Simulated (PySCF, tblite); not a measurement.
**C₅H₉B₂FO: geometry, infrared bands and NMR shifts**

Wanted: the infrared bands and NMR shifts of C₅H₉B₂FO (`BOB/C=C\CC(=C)F`), by calculation.

The runs use tblite 0.8.0 and PySCF 2.14.0, with density-fitted response routines of our own; the level of theory stands in each step. All values are computed, except where a source is named. Atoms are numbered from 0 throughout.

## (1) The starting structure

18 atoms, charge 0, multiplicity 1; geometry from: force field or distance geometry start.

Bonds of the start (Å): B0–O1 1.46, O1–B2 1.44, B2–C3 1.57, C3–C4 1.33, C4–C5 1.49, C5–C6 1.47, C6–C7 1.32, C6–F8 1.38, B0–H9 1.18, B0–H10 1.17, B2–H11 1.18, C3–H12 1.08, C4–H13 1.09, C5–H14 1.12, C5–H15 1.11, C7–H16 1.09, C7–H17 1.09.

## (2) Relaxing the molecule with GFN2-xTB

Job settings and geometry (Å):

```
{"job": {"kind": "relax", "xc": "GFN2-xTB", "basis": "xTB"}, "charge": 0, "multiplicity": 1}
B      3.762700     0.254100    -0.603500
O      2.578800     0.771900     0.069200
B      1.602500    -0.234000     0.399700
C      0.881900    -0.992500    -0.769600
C     -0.356900    -0.614100    -1.092600
C     -1.028700     0.516300    -0.392000
C     -2.282700     0.117800     0.269200
C     -3.464100     0.649100    -0.006900
F     -2.180600    -0.867300     1.232000
H      3.635900    -0.278400    -1.650600
H      4.748300     0.015100    -0.017400
H      1.193800    -0.413600     1.491100
H      1.345700    -1.824100    -1.282000
H     -0.906500    -1.100900    -1.896600
H     -0.319800     1.003300     0.321100
H     -1.272600     1.312700    -1.132100
H     -3.615500     1.423900    -0.753400
H     -4.331100     0.266900     0.538100
```

Command:

```console
OMP_NUM_THREADS=1 python probes_run.py task.json out
```

This one command runs all jobs of the session in turn.

Output:

```text
step      E/eV     max force
  0    -722.02988    3.211
  1    -722.34174    2.183
  2    -722.49931    1.903
  3    -722.58423    1.099
  4    -722.70036    0.694
  5    -722.74176    0.642
  6    -722.78607    0.629
  7    -722.82356    0.561
  8    -722.86734    0.640
  9    -722.91572    0.681
 10    -722.96569    0.567
 11    -723.01978    0.482
 12    -723.06421    0.569
 13    -723.09716    0.433
 14    -723.11820    0.276
 15    -723.13270    0.255
 16    -723.14627    0.285
 17    -723.15566    0.356
 18    -723.16066    0.273
 19    -723.16779    0.190
 20    -723.17458    0.188
 21    -723.18080    0.134
 22    -723.18373    0.125
 23    -723.18617    0.139
 24    -723.18905    0.152
 25    -723.19264    0.160
 26    -723.19606    0.140
 27    -723.19992    0.156
 28    -723.20514    0.218
 29    -723.21221    0.252
 30    -723.21975    0.220
 31    -723.22667    0.271
 32    -723.23672    0.317
 33    -723.25491    0.454
 34    -723.28240    0.647
 35    -723.28988    0.990
 36    -723.35043    0.602
 37    -723.39100    0.395
 38    -723.42531    0.507
 39    -723.45035    0.437
 40    -723.47175    0.583
 41    -723.50674    0.394
 42    -723.53499    0.265
 43    -723.55324    0.275
 44    -723.56334    0.299
 45    -723.57217    0.267
 46    -723.57953    0.219
 47    -723.58688    0.163
 48    -723.59580    0.162
 49    -723.60144    0.138
 50    -723.60655    0.120
 51    -723.60920    0.137
 52    -723.61129    0.143
 53    -723.61389    0.156
 54    -723.61738    0.153
 55    -723.62170    0.208
 56    -723.62703    0.221
 57    -723.63485    0.246
 58    -723.64417    0.267
 59    -723.65095    0.239
 60    -723.65649    0.145
 61    -723.66031    0.102
 62    -723.66315    0.106
 63    -723.66545    0.099
 64    -723.66725    0.119
 65    -723.66884    0.091
 66    -723.67077    0.088
 67    -723.67344    0.078
 68    -723.67609    0.125
 69    -723.67833    0.112
 70    -723.68017    0.103
 71    -723.68188    0.083
 72    -723.68350    0.086
 73    -723.68472    0.076
 74    -723.68547    0.064
 75    -723.68609    0.074
 76    -723.68689    0.078
 77    -723.68804    0.073
 78    -723.68912    0.071
 79    -723.68996    0.082
 80    -723.69075    0.080
 81    -723.69171    0.067
 82    -723.69281    0.066
 83    -723.69386    0.077
 84    -723.69461    0.052
 85    -723.69513    0.050
 86    -723.69551    0.064
 87    -723.69581    0.036
 88    -723.69601    0.029
 89    -723.69613    0.025
 90    -723.69622    0.023
 91    -723.69630    0.025
 92    -723.69637    0.018
 93    -723.69642    0.014
 94    -723.69647    0.022
 95    -723.69654    0.025
 96    -723.69665    0.028
 97    -723.69679    0.043
 98    -723.69695    0.050
 99    -723.69713    0.048
100    -723.69735    0.043
101    -723.69767    0.050
102    -723.69810    0.060
103    -723.69859    0.068
104    -723.69908    0.080
105    -723.69961    0.072
106    -723.70025    0.063
107    -723.70094    0.057
108    -723.70153    0.058
109    -723.70201    0.059
110    -723.70254    0.072
111    -723.70315    0.086
112    -723.70384    0.078
113    -723.70446    0.094
114    -723.70501    0.083
115    -723.70562    0.070
116    -723.70682    0.076
117    -723.70776    0.086
118    -723.70865    0.091
119    -723.70949    0.087
120    -723.71043    0.175
121    -723.71221    0.110
122    -723.71393    0.168
123    -723.71538    0.131
124    -723.71624    0.073
125    -723.71800    0.101
126    -723.71928    0.078
127    -723.71991    0.178
128    -723.72035    0.054
129    -723.72060    0.033
130    -723.72090    0.056
131    -723.72114    0.043
132    -723.72135    0.043
133    -723.72154    0.031
134    -723.72167    0.029
135    -723.72178    0.024
136    -723.72190    0.022
137    -723.72201    0.023
138    -723.72212    0.021
139    -723.72222    0.028
140    -723.72232    0.023
141    -723.72243    0.028
142    -723.72255    0.027
143    -723.72267    0.030
144    -723.72275    0.023
145    -723.72280    0.018
146    -723.72286    0.018
147    -723.72294    0.023
148    -723.72303    0.027
149    -723.72313    0.030
150    -723.72322    0.026
151    -723.72332    0.023
152    -723.72345    0.035
153    -723.72363    0.041
154    -723.72385    0.041
155    -723.72410    0.049
156    -723.72435    0.039
157    -723.72457    0.033
158    -723.72475    0.030
159    -723.72495    0.034
160    -723.72524    0.045
161    -723.72563    0.053
162    -723.72605    0.046
163    -723.72640    0.046
164    -723.72667    0.045
165    -723.72701    0.052
166    -723.72748    0.052
167    -723.72837    0.036
168    -723.72862    0.031
169    -723.72886    0.040
170    -723.72902    0.044
171    -723.72920    0.047
172    -723.72943    0.043
173    -723.72970    0.036
174    -723.72998    0.044
175    -723.73045    0.059
176    -723.73098    0.059
177    -723.73149    0.052
178    -723.73186    0.070
179    -723.73219    0.074
180    -723.73242    0.097
181    -723.73292    0.048
182    -723.73342    0.081
183    -723.73389    0.061
184    -723.73434    0.038
185    -723.73471    0.075
186    -723.73498    0.038
187    -723.73525    0.033
188    -723.73550    0.039
189    -723.73565    0.034
190    -723.73585    0.033
191    -723.73602    0.031
192    -723.73618    0.031
193    -723.73631    0.033
194    -723.73646    0.059
195    -723.73659    0.027
196    -723.73674    0.027
197    -723.73685    0.029
198    -723.73692    0.025
199    -723.73702    0.028
200    -723.73710    0.025
201    -723.73713    0.023
202    -723.73715    0.020
203    -723.73718    0.013
204    -723.73721    0.020
205    -723.73724    0.026
206    -723.73728    0.027
207    -723.73732    0.019
208    -723.73735    0.013
209    -723.73737    0.012
210    -723.73739    0.011
211    -723.73741    0.010
212    -723.73743    0.021
213    -723.73748    0.036
214    -723.73757    0.048
215    -723.73773    0.054
216    -723.73797    0.045
217    -723.73831    0.045
218    -723.73880    0.059
219    -723.73951    0.083
220    -723.74024    0.098
221    -723.73995    0.114
222    -723.74120    0.111
223    -723.74160    0.073
224    -723.74224    0.077
225    -723.74268    0.082
226    -723.74314    0.069
227    -723.74363    0.068
228    -723.74392    0.068
229    -723.74382    0.094
230    -723.74420    0.044
231    -723.74430    0.029
232    -723.74437    0.024
233    -723.74446    0.026
234    -723.74450    0.016
235    -723.74455    0.014
236    -723.74460    0.015
237    -723.74463    0.010
```

Relaxation path: (not every step is listed)

```
step  energy from step 0 (eV)  largest force (eV/Å)
   0                   0.0000                3.2107
   1                  -0.3119                2.1828
   2                  -0.4694                1.9032
   3                  -0.5543                1.0990
   4                  -0.6705                0.6935
   5                  -0.7119                0.6422
   6                  -0.7562                0.6294
   7                  -0.7937                0.5615
   8                  -0.8375                0.6402
  30                  -1.1899                0.2202
  52                  -1.5814                0.1427
  74                  -1.6556                0.0640
  96                  -1.6668                0.0285
 118                  -1.6788                0.0905
 140                  -1.6924                0.0234
 162                  -1.6962                0.0464
 184                  -1.7045                0.0381
 206                  -1.7074                0.0273
 228                  -1.7140                0.0682
 232                  -1.7145                0.0242
 233                  -1.7146                0.0263
 234                  -1.7146                0.0157
 235                  -1.7147                0.0141
 236                  -1.7147                0.0151
 237                  -1.7147                0.0099
```

Distances of close pairs at the start and the end, largest changes first:

```csv
bond,before (Å),after (Å),change (Å)
B0–O1,1.457,1.294,-0.163
O1–B2,1.440,1.304,-0.137
C5–H14,1.117,1.089,-0.028
C6–F8,1.381,1.354,-0.027
C5–C6,1.473,1.498,+0.025
C5–H15,1.114,1.090,-0.024
C7–H17,1.093,1.075,-0.018
C7–H16,1.087,1.073,-0.013
```

The end geometry stands in the next job.

## (3) Vibrational analysis with GFN2-xTB

Job settings and geometry (Å):

```
{"job": {"kind": "ir", "xc": "GFN2-xTB", "basis": "xTB"}, "charge": 0, "multiplicity": 1}
B      4.063679    -0.729022    -0.007430
O      2.900236    -0.168190    -0.080694
B      1.717716     0.370674    -0.183293
C      0.728264    -0.188380    -1.268469
C     -0.573346     0.058666    -1.403426
C     -1.400440     0.924301    -0.494986
C     -2.211978     0.047543     0.408650
C     -3.500103    -0.226723     0.332773
F     -1.468723    -0.525316     1.385029
H      4.951641    -0.311106    -0.665992
H      4.228460    -1.646221     0.718263
H      1.452868     1.271114     0.532856
H      1.163179    -0.872913    -1.990404
H     -1.146332    -0.419670    -2.190898
H     -0.751452     1.553622     0.112767
H     -2.076175     1.545329    -1.083633
H     -4.112359     0.212918    -0.431347
H     -3.973894    -0.890309     1.033819
```

Output:

```text
mode    cm-1     km/mol
  1      14.8      0.41
  2      38.2      1.40
  3      49.7      0.43
  4     115.1      0.26
  5     152.8      0.65
  6     195.2      0.50
  7     210.5      0.71
  8     298.0      0.15
  9     355.9      0.18
 10     399.0      1.14
 11     429.9      5.62
 12     452.9      1.34
 13     535.7     11.56
 14     578.8      3.96
 15     719.7      6.42
 16     728.3      4.11
 17     800.2     81.48
 18     865.9     29.94
 19     881.8    121.39
 20     884.0     45.62
 21     910.7     13.13
 22     931.5     28.66
 23     948.6     45.54
 24     960.3      6.71
 25     971.9     12.81
 26    1003.4      4.93
 27    1041.4      7.85
 28    1129.4     36.31
 29    1136.5    142.26
 30    1226.1     72.61
 31    1240.5     16.12
 32    1253.9     11.75
 33    1268.8     21.99
 34    1357.2      9.79
 35    1377.1      4.01
 36    1438.7      3.77
 37    1613.3    417.50
 38    1672.3     41.45
 39    1728.4     95.00
 40    2524.4    259.87
 41    2531.0    144.29
 42    2534.2    149.32
 43    2997.3     20.58
 44    3009.9     20.71
 45    3020.3     13.59
 46    3031.5     84.84
 47    3129.8      1.79
 48    3169.1     15.65
```

The strongest bands and the atoms that carry them (share of the mass-weighted mode):

```csv
cm⁻¹,km/mol,atoms
882,121.4,"H9 35 %, H10 35 %, B0 26 %"
1136,142.3,"H11 33 %, B2 25 %, H9 14 %, H10 13 %"
1613,417.5,"O1 54 %, B0 21 %, B2 18 %"
1728,95.0,"C6 55 %, C7 38 %"
2524,259.9,H9 79 %
2531,144.3,"H11 76 %, H9 11 %"
2534,149.3,H10 80 %
3032,84.8,"H13 41 %, H12 27 %, H14 23 %"
```

## (4) Shielding tensors: PBE0/pcSseg-1

Settings changed since step 3:

```diff
@@ -1,2 +1,2 @@
-{"job": {"kind": "ir", "xc": "GFN2-xTB", "basis": "xTB"}, "charge": 0, "multiplicity": 1}
+{"job": {"kind": "nmr", "xc": "PBE0", "basis": "pcSseg-1"}, "charge": 0, "multiplicity": 1}
 B      4.063679    -0.729022    -0.007430
```

Method: GIAO PBE0/pcSseg-1 NMR shielding, non-relativistic, gas phase.

Output:

```text
coarse grid: 15360 points
cycle   1  E = -420.0170820016  dE =  1.191e+00  |g| = 7.675e-01  |ddm| = 3.696e+00
cycle   2  E = -419.8601202641  dE =  1.570e-01  |g| = 1.198e+00  |ddm| = 1.226e+00
cycle   3  E = -420.1257685781  dE = -2.656e-01  |g| = 1.542e-01  |ddm| = 8.176e-01
cycle   4  E = -420.1308742175  dE = -5.106e-03  |g| = 4.849e-02  |ddm| = 1.526e-01
cycle   5  E = -420.1313286114  dE = -4.544e-04  |g| = 1.918e-02  |ddm| = 4.623e-02
cycle   6  E = -420.1314115042  dE = -8.289e-05  |g| = 4.611e-03  |ddm| = 1.614e-02
cycle   7  E = -420.1314162072  dE = -4.703e-06  |g| = 1.496e-03  |ddm| = 4.239e-03
final grid: 149616 points
cycle   8  E = -420.2025597134  dE = -5.716e-05  |g| = 1.236e-02  |ddm| = 3.228e-02
cycle   9  E = -420.2025254569  dE =  3.426e-05  |g| = 1.889e-02  |ddm| = 1.801e-02
cycle  10  E = -420.2025900478  dE = -6.459e-05  |g| = 1.733e-03  |ddm| = 1.110e-02
cycle  11  E = -420.2025907521  dE = -7.044e-07  |g| = 4.027e-04  |ddm| = 1.746e-03
cycle  12  E = -420.2025907818  dE = -2.970e-08  |g| = 1.819e-04  |ddm| = 3.821e-04
cycle  13  E = -420.2025907886  dE = -6.793e-09  |g| = 5.988e-05  |ddm| = 1.722e-04
cycle  14  E = -420.2025907896  dE = -9.494e-10  |g| = 1.584e-05  |ddm| = 6.372e-05
converged SCF energy = -420.2025907896

GIAO shielding tensors (ppm)
atom      isotropic    diamagn.    paramagn.     s11        s22        s33       span
  0 B       60.443     193.578    -133.135     15.274     54.797    111.259     95.985
  1 O       18.751     388.383    -369.632   -120.313     57.482    119.084    239.398
  2 B       67.129     197.873    -130.744     32.818     59.785    108.782     75.964
  3 C       44.593     258.425    -213.831    -63.409     42.745    154.445    217.853
  4 C       25.074     256.588    -231.513    -99.381     27.595    147.008    246.388
  5 C      146.159     249.978    -103.819    128.019    146.059    164.400     36.381
  6 C       12.567     249.902    -237.334    -97.615     62.797     72.521    170.135
  7 C       89.912     255.955    -166.043     -7.996    120.458    157.273    165.270
  8 F      263.666     478.967    -215.301    162.438    278.967    349.593    187.154
  9 H       26.231      28.443      -2.212     25.823     26.228     26.642      0.819
 10 H       26.237      30.341      -4.105     25.772     26.237     26.701      0.929
 11 H       25.972      31.337      -5.365     24.065     25.151     28.701      4.636
 12 H       25.662      32.025      -6.362     22.997     25.190     28.801      5.803
 13 H       24.711      32.140      -7.430     21.893     23.989     28.251      6.358
 14 H       27.783      31.654      -3.870     24.854     26.948     31.548      6.694
 15 H       28.788      30.940      -2.151     25.545     27.843     32.977      7.432
 16 H       27.177      30.099      -2.922     24.832     25.872     30.826      5.994
 17 H       26.866      29.405      -2.539     24.022     25.117     31.460      7.438
```

Run time: 44 s. Hardware: 1 thread of Arm Neoverse V1, shared host; peak memory 0.85 GiB.

Shifts follow as δ = σ(reference) − σ, with reference shieldings (ppm) from runs at the same level and on the same kind of geometry: 1H TMS 31.72, 13C TMS 186.9, 19F CFCl3 170.9, 17O H2O 336.1, 11B BF3·OEt2 100.1. The references are single molecules in the gas phase, so shifts against H2O, NH3, PH3, H3PO4 or CFCl3 are not on the usual liquid scales and can be off by tens of ppm. Atoms listed in one row are averaged.

```
   atoms                         environment  σ (ppm)  δ (ppm)  δ scaled to CDCl3
      C6     fully substituted alkene carbon     12.6    174.4              168.3
      C4                           alkene CH     25.1    161.9              156.1
      C3                           alkene CH     44.6    142.3              137.0
      C7                terminal =CH2 carbon     89.9     97.0               92.8
      C5                     allylic sp3 CH2    146.2     40.8               37.9
     H13            hydrogen on an alkene CH    24.71     7.01               6.71
     H12            hydrogen on an alkene CH    25.66     6.05               5.81
     H11  hydrogen on a boron bonded to C, O    25.97     5.74                  –
 H9, H10     hydrogen on a boron bonded to O    26.23     5.48                  –
     H17  hydrogen on a terminal =CH2 carbon    26.87     4.85               4.68
     H16  hydrogen on a terminal =CH2 carbon    27.18     4.54               4.39
H14, H15      hydrogen on an allylic sp3 CH2    28.29     3.43               3.34
      B0              boron bonded to O, 2 H     60.4     39.6                  –
      B2             boron bonded to C, O, H     67.1     32.9                  –
      O1                oxygen bonded to 2 B     18.8    317.3                  –
      F8                    vinylic fluorine    263.7    -92.7                  –
```

The scaled column applies a straight-line fit of computed shieldings to shifts measured in CDCl3, and one for carbons that bear F (root-mean-square error 0.16 ppm for H, 1.9 ppm for C).

The run also stored atomic charges by several schemes (e):

```csv
atoms,Mulliken,IAO,Hirshfeld,ESP fit
B0,0.24,0.16,0.19,0.36
O1,-0.32,-0.30,-0.14,-0.23
B2,0.42,0.25,0.19,0.43
C3,-0.32,-0.30,-0.13,-0.44
C4,-0.13,-0.08,-0.01,0.02
C5,-0.20,-0.29,-0.07,-0.38
C6,0.16,0.31,0.10,0.40
C7,-0.21,-0.39,-0.14,-0.69
F8,-0.28,-0.28,-0.09,-0.18
```

Mayer bond orders: B0–O1 1.24, O1–B2 1.16, B2–C3 0.99, C3–C4 1.90, C4–C5 1.03, C5–C6 1.01, C6–C7 1.92, C6–F8 0.95.

Orbitals, density, ELF and potential are computed afterwards from the orbital file.

Frontier orbitals at PBE0/pcSseg-1, with the share of their density that lies nearest to each atom:

```csv
orbital,energy (eV),lies on
HOMO,-7.50,C7 37 %; C6 25 %; F8 9 %
LUMO,-1.37,B2 27 %; C4 25 %; C3 14 %
```

ELF in a plane through or near 8 of the atoms.

Ten even steps from '0' (0.00) to '9' (1.00):
```
0000000000000000000000000000
0000000000000000000000000000
0000000000000000000000000000
0000000000000000220000000000
0000067200000004772012000000
0000499400000038482067300000
0000399412100038272388300000
0000277346310015674756200000
0002455388423100313626200000
0028994468357311565679810000
0049997587388656563399930000
0039997263381757630099920000
0009994010362812510049700000
0002771000255855300002000000
0000000000134656300000000000
0000000000012322100000000000
0000000000000100000000000000
0000000000000000000000000000
0000000000000000000000000000
0000000000000000000000000000
```
The map spans 15.1 Å across and 8.7 Å up, centred on the molecule. Atoms in the plane (x, y in Å): B0 (-4.1, 0.5), C3 (-0.8, -0.9), C4 (0.5, -1.1), C6 (2.2, 0.7), C7 (3.5, 0.7), F8 (1.5, 1.8), H9 (-5.0, -0.3), H16 (4.1, -0.2).

On the surface of density 0.002 e/bohr³ the electrostatic potential runs from -0.83 V near F8 to 1.12 V near B0.

## (5) Outcome

| quantity | value |
| --- | --- |
| strongest single infrared mode (GFN2-xTB) | 1613 cm⁻¹, 418 km/mol |
| zero-point energy (GFN2-xTB) | 82.7 kcal/mol |
| 13C shifts against TMS (PBE0/pcSseg-1) | 174.4, 161.9, 142.3, 97.0, 40.8 ppm |
| 1H shifts against TMS (PBE0/pcSseg-1, means over atoms taken as alike) | 7.01, 6.05, 5.74, 5.48, 4.85, 4.54, 3.43 ppm |
| 11B shifts against BF3·OEt2 (PBE0/pcSseg-1) | 39.6, 32.9 ppm |
| 17O shifts against H2O (PBE0/pcSseg-1) | 317.3 ppm |
| 19F shifts against CFCl3 (PBE0/pcSseg-1) | -92.7 ppm |
| surface potential, least and greatest | -0.83 V and 1.12 V |

In words: The optimisation took 237 steps and gained 1.715 eV; among the close pairs (by a distance rule), B0–O1 changed most, from 1.457 to 1.294 Å. All 48 modes are real, so the xTB geometry is a minimum. The strongest single mode, at 1613 cm⁻¹, moves mainly O1. Unscaled tight-binding wavenumbers are off by several per cent, some by more. Its intensities can rank the bands wrongly. At PBE0/pcSseg-1, counted by nearest atom on the grid, the HOMO lies on C7 37 %; C6 25 %, the LUMO on B2 27 %; C4 25 %.
